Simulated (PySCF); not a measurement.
**C4H6NO3S−: a tour of settings**

Aim: see how C4H6NO3S− (`O=S(=O)([O-])[C@H]1C=NCC1`) answers to the choice of functional, basis, grid and SCF options, and what happens with inputs that are wrong on purpose.

Programs: PySCF 2.14.0, with density-fitted response routines of our own. Each step states its level of theory. These are calculated values for one molecule in the gas phase, unless marked as measured. Atoms count from 0, in the outputs and in this text.

**1. The molecule as given**

15 atoms, charge -1, multiplicity 1; geometry from: GFN2-xTB.

Bonds of the start (Å): O0–S1 1.46, S1–O2 1.46, S1–O3 1.45, S1–C4 1.87, C4–C5 1.46, C5–N6 1.27, N6–C7 1.45, C7–C8 1.55, C8–C4 1.51, C4–H9 1.08, C5–H10 1.08, C7–H11 1.10, C7–H12 1.09, C8–H13 1.10, C8–H14 1.09.

**2. Ultraviolet spectrum: HF/def2-SVPD**

The job: settings as JSON, then the geometry in Å.

```
{"job": {"kind": "uv", "xc": "HF", "basis": "def2-SVPD", "nstates": 1, "ntriplets": 2, "tda": false, "scf": {"damp": 0.3}, "grid": 3}, "charge": -1, "multiplicity": 1}
O      2.256651     1.694687    -0.528085
S      1.796228     0.381401    -0.095442
O      2.482809    -0.126889     1.089018
O      1.666188    -0.597933    -1.162340
C      0.056457     0.678096     0.535690
C     -0.707316     1.125835    -0.624138
N     -1.431244     0.251188    -1.192984
C     -1.288986    -1.000808    -0.474544
C     -0.515669    -0.693900     0.827862
H      0.184262     1.370010     1.359651
H     -0.625400     2.121853    -1.031159
H     -2.279587    -1.436522    -0.303276
H     -0.713408    -1.671662    -1.116587
H     -1.181465    -0.688249     1.697525
H      0.296066    -1.399117     0.996898
```

Method: TDDFT HF/def2-SVPD, vertical, gas phase, core orbitals frozen in the response.

Started as:

```sh
$ OMP_NUM_THREADS=1 python probes_run.py task.json out
```

The driver reads the jobs from task.json and runs them one after another.

Standard output:

```text
damping 0.30 in the first 6 cycles
final grid: 190352 points
cycle   1  E = -830.7846217754  dE =  2.947e+00  |g| = 1.116e+00  |ddm| = 6.136e+00
cycle   2  E = -831.0301417008  dE = -2.455e-01  |g| = 3.392e-01  |ddm| = 1.734e+00
cycle   3  E = -831.0577722273  dE = -2.763e-02  |g| = 1.273e-01  |ddm| = 6.873e-01
cycle   4  E = -831.0623563813  dE = -4.584e-03  |g| = 5.347e-02  |ddm| = 2.760e-01
cycle   5  E = -831.0633553382  dE = -9.990e-04  |g| = 2.606e-02  |ddm| = 1.362e-01
cycle   6  E = -831.0636763466  dE = -3.210e-04  |g| = 9.634e-03  |ddm| = 9.808e-02
cycle   7  E = -831.0637188926  dE = -4.255e-05  |g| = 4.569e-03  |ddm| = 3.915e-02
cycle   8  E = -831.0637271928  dE = -8.300e-06  |g| = 2.941e-03  |ddm| = 1.447e-02
cycle   9  E = -831.0637306726  dE = -3.480e-06  |g| = 5.793e-04  |ddm| = 1.229e-02
cycle  10  E = -831.0637310106  dE = -3.380e-07  |g| = 2.152e-04  |ddm| = 4.113e-03
cycle  11  E = -831.0637310305  dE = -1.989e-08  |g| = 6.317e-05  |ddm| = 9.532e-04
cycle  12  E = -831.0637310341  dE = -3.578e-09  |g| = 1.361e-05  |ddm| = 4.767e-04
cycle  13  E = -831.0637310341  dE = -8.959e-11  |g| = 7.512e-06  |ddm| = 5.409e-05
converged SCF energy = -831.0637310341

Static polarisability (au): isotropic 77.882, principal 69.330 73.778 90.537

Singlet excitations
state   eV       nm        f      main configurations
  1   6.0497    204.9   0.00644   H-2->L+8 0.22, H-2->L+5 0.09, H-2->L+4 0.09

Triplet excitations (Tamm-Dancoff, eV): 3.9690 5.1565
```

Wall time 19 s (1 thread of Intel Xeon Platinum 8488C, shared host); peak memory 0.83 GiB.

The orbitals next to the gap, with their largest atomic shares:

```csv
orbital,eV,atoms
HOMO−3,-8.02,"O0 36 %, N6 18 %, C5 9 %"
HOMO−2,-7.73,"N6 30 %, O2 20 %, O0 11 %"
HOMO−1,-6.88,"O2 35 %, O0 33 %, O3 31 %"
HOMO,-6.24,"N6 18 %, C4 17 %, O2 13 %"
LUMO,5.60,"S1 25 %, H13 13 %, H9 10 %"
LUMO+1,6.04,"S1 43 %, C7 10 %, H11 10 %"
LUMO+2,6.16,"S1 57 %, O0 7 %, O3 6 %"
```

With each of the 1 states as a Gaussian band of 0.4 eV half-width at 1/e, the curve within the window shown has maxima at 205 nm (ε 260) L/(mol cm). Beyond the last state computed it falls off for lack of states. The curve at chosen wavelengths:

| nm | ε (L/mol/cm) |
| --- | --- |
| 195 | 149 |
| 196 | 167 |
| 198 | 201 |
| 199 | 216 |
| 200 | 230 |
| 201 | 242 |
| 203 | 257 |
| 204 | 260 |
| 205 | 261 |
| 207 | 253 |
| 208 | 246 |
| 209 | 237 |
| 210 | 225 |
| 212 | 199 |
| 213 | 184 |
| 214 | 169 |
| 215 | 154 |
| 217 | 125 |
| 218 | 111 |
| 219 | 98 |
| 221 | 75 |
| 222 | 65 |
| 223 | 56 |
| 224 | 48 |
| 226 | 34 |
| 227 | 29 |

Ground-state properties from the same run:

```csv
property,computed
polarisability (Å³),11.54
HOMO–LUMO gap (eV),11.84
−ε(HOMO) (eV),6.24
```

**3. Spin-spin couplings: OPBE/IGLO-II**

Settings changed since step 2:

```diff
@@ -1,2 +1,2 @@
-{"job": {"kind": "uv", "xc": "HF", "basis": "def2-SVPD", "nstates": 1, "ntriplets": 2, "tda": false, "scf": {"damp": 0.3}, "grid": 3}, "charge": -1, "multiplicity": 1}
+{"job": {"kind": "j", "xc": "OPBE", "basis": "IGLO-II", "scf": {"damp": 0.2}}, "charge": -1, "multiplicity": 1}
 O      2.256651     1.694687    -0.528085
```

Level: OPBE/IGLO-II indirect spin-spin coupling, non-relativistic, gas phase.

Standard output:

```text
damping 0.20 in the first 6 cycles
final grid: 133432 points
cycle   1  E = -834.1897407128  dE =  1.960e+00  |g| = 1.422e+00  |ddm| = 3.651e+00
cycle   2  E = -833.7942085209  dE =  3.955e-01  |g| = 2.051e+00  |ddm| = 2.719e+00
cycle   3  E = -833.1532607293  dE =  6.409e-01  |g| = 2.832e+00  |ddm| = 3.242e+00
cycle   4  E = -828.0836630968  dE =  5.070e+00  |g| = 5.266e+00  |ddm| = 7.941e+00
cycle   5  E = -811.8334551049  dE =  1.625e+01  |g| = 8.581e+00  |ddm| = 2.733e+01
cycle   6  E = -679.8720331214  dE =  1.320e+02  |g| = 1.946e+01  |ddm| = 4.707e+01
cycle   7  E = -505.9133484433  dE =  1.740e+02  |g| = 2.540e+01  |ddm| = 5.062e+01
cycle   8  E = -773.9651414462  dE = -2.681e+02  |g| = 1.095e+01  |ddm| = 1.195e+02
cycle   9  E = -773.4754445587  dE =  4.897e-01  |g| = 1.296e+01  |ddm| = 1.167e+02
cycle  10  E = -823.4577655956  dE = -4.998e+01  |g| = 5.710e+00  |ddm| = 1.558e+01
cycle  11  E = -826.5385105364  dE = -3.081e+00  |g| = 5.368e+00  |ddm| = 1.134e+01
cycle  12  E = -833.0931017863  dE = -6.555e+00  |g| = 2.526e+00  |ddm| = 9.139e+00
cycle  13  E = -834.0501966417  dE = -9.571e-01  |g| = 1.534e+00  |ddm| = 3.097e+00
cycle  14  E = -834.3983746093  dE = -3.482e-01  |g| = 8.828e-01  |ddm| = 1.651e+00
cycle  15  E = -834.5258779353  dE = -1.275e-01  |g| = 3.447e-01  |ddm| = 9.103e-01
cycle  16  E = -834.5480099321  dE = -2.213e-02  |g| = 1.827e-01  |ddm| = 3.942e-01
cycle  17  E = -834.5539012409  dE = -5.891e-03  |g| = 6.848e-02  |ddm| = 1.732e-01
cycle  18  E = -834.5548687639  dE = -9.675e-04  |g| = 2.514e-02  |ddm| = 6.390e-02
cycle  19  E = -834.5549873651  dE = -1.186e-04  |g| = 9.110e-03  |ddm| = 2.685e-02
cycle  20  E = -834.5549986466  dE = -1.128e-05  |g| = 4.995e-03  |ddm| = 9.891e-03
cycle  21  E = -834.5550020755  dE = -3.429e-06  |g| = 2.685e-03  |ddm| = 5.312e-03
cycle  22  E = -834.5550034124  dE = -1.337e-06  |g| = 5.662e-04  |ddm| = 2.615e-03
cycle  23  E = -834.5550034838  dE = -7.141e-08  |g| = 1.515e-04  |ddm| = 7.309e-04
cycle  24  E = -834.5550034846  dE = -7.944e-10  |g| = 1.520e-04  |ddm| = 2.099e-04
cycle  25  E = -834.5550034894  dE = -4.755e-09  |g| = 1.885e-05  |ddm| = 1.161e-04
cycle  26  E = -834.5550034894  dE = -4.684e-11  |g| = 1.128e-05  |ddm| = 2.359e-05
converged SCF energy = -834.5550034894

Indirect spin-spin couplings (Hz)
  i      j    bonds     total        FC       PSO       DSO        SD
  0 O    9 H    3      0.279     0.259     0.055    -0.035         -
  0 O   10 H    4     -0.294    -0.259     0.133    -0.167         -
  0 O   14 H    4      0.350     0.181    -0.140     0.310         -
  1 S    9 H    2     -2.400    -2.416    -0.083     0.099         -
  1 S   10 H    3      0.527     0.545    -0.051     0.032         -
  1 S   11 H    4      1.754     1.763     0.070    -0.078         -
  1 S   12 H    4      2.527     2.544    -0.050     0.034         -
  1 S   13 H    3      5.376     5.384     0.048    -0.056         -
  1 S   14 H    3      4.555     4.579    -0.181     0.157         -
  2 O    9 H    3      0.241     0.222     0.086    -0.067         -
  3 O    9 H    3     -0.142    -0.343    -0.153     0.354         -
  3 O   11 H    5     -0.415    -0.399    -0.118     0.101         -
  3 O   12 H    5     -0.340    -0.275     0.287    -0.353         -
  3 O   14 H    4     -0.212    -0.143     0.146    -0.215         -
  4 C    9 H    1    129.672   128.186     0.006     1.481         -
  4 C   10 H    2     13.104    13.365    -0.205    -0.056         -
  4 C   11 H    3      1.722     1.771     0.243    -0.292         -
  4 C   12 H    3     -1.036    -0.969    -0.004    -0.062         -
  4 C   13 H    2     -2.782    -2.771    -0.124     0.112         -
  4 C   14 H    2     -4.959    -5.016    -0.187     0.244         -
  5 C    9 H    2     -0.360    -0.084    -0.310     0.034         -
  5 C   10 H    1    150.709   150.214    -0.750     1.245         -
  5 C   11 H    3      7.900     8.158     0.189    -0.447         -
  5 C   12 H    3      4.835     5.127    -0.033    -0.258         -
  5 C   13 H    3      0.151     0.276     0.030    -0.155         -
  5 C   14 H    3      4.823     4.989     0.142    -0.308         -
  6 N    9 H    3     -1.426    -1.587    -0.028     0.189         -
  6 N   10 H    2    -11.732   -13.034     1.149     0.153         -
  6 N   11 H    2     -1.916    -2.116     0.182     0.017         -
  6 N   12 H    2      0.557     0.570     0.006    -0.019         -
  6 N   13 H    3      0.188     0.120    -0.033     0.101         -
  6 N   14 H    3     -0.738    -0.843    -0.042     0.147         -
  7 C    9 H    3      4.465     4.524     0.311    -0.370         -
  7 C   10 H    3     16.640    16.729     0.464    -0.553         -
  7 C   11 H    1    111.918   110.595     0.276     1.047         -
  7 C   12 H    1    119.412   118.354    -0.068     1.126         -
  7 C   13 H    2     -3.252    -3.176    -0.068    -0.007         -
  7 C   14 H    2     -1.356    -1.356    -0.068     0.069         -
  8 C    9 H    2     -0.203    -0.200     0.022    -0.025         -
  8 C   10 H    3      2.973     2.991     0.428    -0.446         -
  8 C   11 H    2     -0.834    -0.796     0.011    -0.049         -
  8 C   12 H    2     -1.457    -1.409    -0.103     0.055         -
  8 C   13 H    1    102.732   100.977     0.668     1.087         -
  8 C   14 H    1    117.381   116.093     0.074     1.214         -
  9 H   10 H    3      1.416     1.387     0.160    -0.131         -
  9 H   11 H    4     -0.260    -0.152     1.376    -1.484         -
  9 H   12 H    4      2.743     2.900     1.751    -1.909         -
  9 H   13 H    3      7.379     7.323    -0.381     0.437         -
  9 H   14 H    3      0.969     1.002     0.847    -0.880         -
 10 H   11 H    4     -2.582    -2.410     1.811    -1.982         -
 10 H   12 H    4     -3.689    -3.513     1.609    -1.785         -
 10 H   13 H    4     -0.342    -0.212     1.462    -1.592         -
 10 H   14 H    4     -0.518    -0.337     1.799    -1.981         -
 11 H   12 H    2    -14.488   -14.511     1.886    -1.863         -
 11 H   13 H    3      8.368     8.381    -0.505     0.493         -
 11 H   14 H    3      1.579     1.668     1.227    -1.316         -
 12 H   13 H    3      7.023     7.173     1.917    -2.067         -
 12 H   14 H    3      8.202     8.088    -1.031     1.145         -
 13 H   14 H    2    -11.754   -11.928     1.775    -1.602         -
```

Run time: 89 s. Hardware: 1 thread of Intel Xeon Platinum 8488C, shared host; peak memory 0.73 GiB.

A choice of the couplings up to four bonds, sorted by the number of bonds; isotopes 13C, 1H, 15N, 17O, 33S:

```csv
pair,bonds,J (Hz),Fermi contact (Hz),dihedral (°)
C5–H10,1,150.7,150.2,–
C4–H9,1,129.7,128.2,–
C7–H12,1,119.4,118.4,–
C8–H14,1,117.4,116.1,–
C7–H11,1,111.9,110.6,–
C8–H13,1,102.7,101.0,–
H11–H12,2,-14.5,-14.5,–
C4–H10,2,13.1,13.4,–
H13–H14,2,-11.8,-11.9,–
N6–H10,2,-11.7,-13.0,–
C4–H14,2,-5.0,-5.0,–
C7–H13,2,-3.3,-3.2,–
C4–H13,2,-2.8,-2.8,–
S1–H9,2,-2.4,-2.4,–
N6–H11,2,-1.9,-2.1,–
C7–H10,3,16.6,16.7,177
H11–H13,3,8.4,8.4,-17
H12–H14,3,8.2,8.1,-16
C5–H11,3,7.9,8.2,133
H9–H13,3,7.4,7.3,28
H12–H13,3,7.0,7.2,-139
S1–H13,3,5.4,5.4,145
C5–H12,3,4.8,5.1,-109
C5–H14,3,4.8,5.0,134
H10–H12,4,-3.7,-3.5,–
H9–H12,4,2.7,2.9,–
H10–H11,4,-2.6,-2.4,–
S1–H12,4,2.5,2.5,–
S1–H11,4,1.8,1.8,–
```

The spin-dipole term was not solved, so all couplings lack that part.

The response was solved for the nuclei of H alone, so couplings that need other nuclei can be missing.

Quadrupole couplings from the field gradients of the same density:

```csv
atom,isotope,eQq/h (MHz),η
O0,17O,-7.590,0.22
O3,17O,-7.459,0.33
O2,17O,-7.446,0.31
N6,14N,-4.385,0.14
S1,33S,-3.996,0.08
```

(Part 1 of 2 ends here.)
